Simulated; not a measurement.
This session for a ladder of methods at one geometry of B2H6O2Si, SMILES BOBO[SiH3] with the Python package of the program (0.2.0) holds a mistake.

Run as a notebook:

```python
from pathlib import Path

import dft as az
from ase import Atoms
import numpy as np
```

```python
atoms = Atoms(["B", "O", "B", "O", "Si", "H", "H", "H", "H", "H", "H"], positions=[
    (2.3429, -0.3783, 0.6273),
    (1.1789, -0.8682, -0.1109),
    (0.4184, 0.3274, -0.4805),
    (-0.628, 0.8392, 0.4062),
    (-2.0815, 0.0694, -0.0981),
    (2.2991, -0.2781, 1.8044),
    (3.3531, -0.1489, 0.0574),
    (0.648, 0.8807, -1.5011),
    (-3.1913, 0.537, 0.7454),
    (-2.3785, 0.4102, -1.4991),
    (-1.9611, -1.3904, 0.049),
])
mol = az.Crystal.molecule_from_ase(atoms)
```

```python
calculation = mol.calculation().basis("def2-SVP")
```

    Traceback (most recent call last):
      File "<cell 3>", line 1, in <module>
        calculation = mol.calculation().basis("def2-SVP")
      ...
    dft.errors.InputError: .basis: cutoff (an energy: a number in eV, or e.g. 30 * az.Ry) is a number, got 'def2-SVP'

Why does it end like this?

The fault: the basis name must go under gaussian=. The correction:

```diff
--- before
+++ after
@@
 # %%
-calculation = mol.calculation().basis("def2-SVP")
+calculation = mol.calculation().basis(gaussian="def2-SVP")
```

Run as a notebook:

(earlier cells as before)

```python
calculation = mol.calculation().basis(gaussian="def2-SVP")
```

```python
print("functional    E (Ha)        dipole (D)   HOMO (eV)  LUMO (eV)")
for name in ["b3lyp", "r2scan0", "lda", "blyp"]:
    r = calculation.functional(name).forces().orbitals().run(threads=1, pin="off", runs_dir="runs").report
    lines = Path(r["orbitals_path"]).read_text().splitlines()
    field_of = lambda key: [line.split("=")[1].strip() for line in lines if line.startswith(key)]
    orbitals = [(27.211386 * float(e), s, float(n)) for e, s, n in zip(field_of("Ene="), field_of("Spin="), field_of("Occup="))]
    homo = max(e for e, _, n in orbitals if n > 0.5)
    lumo = min(e for e, _, n in orbitals if n < 0.5)
    dipole = 4.803205 * np.linalg.norm(r["charge_distribution"]["dipole_moment_e_ang"])
    print(f"{name:10s} {r['free_energy_ev'] / 27.211386246:14.6f} {dipole:9.3f} {homo:11.3f} {lumo:10.3f}")
```

    functional    E (Ha)        dipole (D)   HOMO (eV)  LUMO (eV)
    b3lyp         -493.124413     0.594      -7.912     -2.208
    r2scan0       -492.920320     0.579      -8.437     -1.799
    lda           -490.230850     0.663      -6.677     -3.369
    blyp          -493.024541     0.600      -6.464     -2.853

Caveats:
- Total energies depend on the basis set; only differences at equal settings carry meaning.
- The geometry is a force-field or estimated start, not a minimum of this method, and the basis set is short of its limit. A lower total doesn't mark the better method: functionals have no common bound, and MP2 and coupled cluster aren't variational.
- b3lyp holds the VWN-RPA fit, as in Gaussian; the form of ORCA and Turbomole is b3lyp5.
- Levels such as HOMO and LUMO are orbital energies: with these approximate functionals they aren't the ionisation energy and electron affinity, and their gap isn't the fundamental gap.
- Run time: 11 s on 1 thread of Intel(R) Xeon(R) 6975P-C (Granite Rapids), with other jobs on the host, peak memory 0.29 GiB.

(Lines on the test bed's own set-up are left out of the output.)
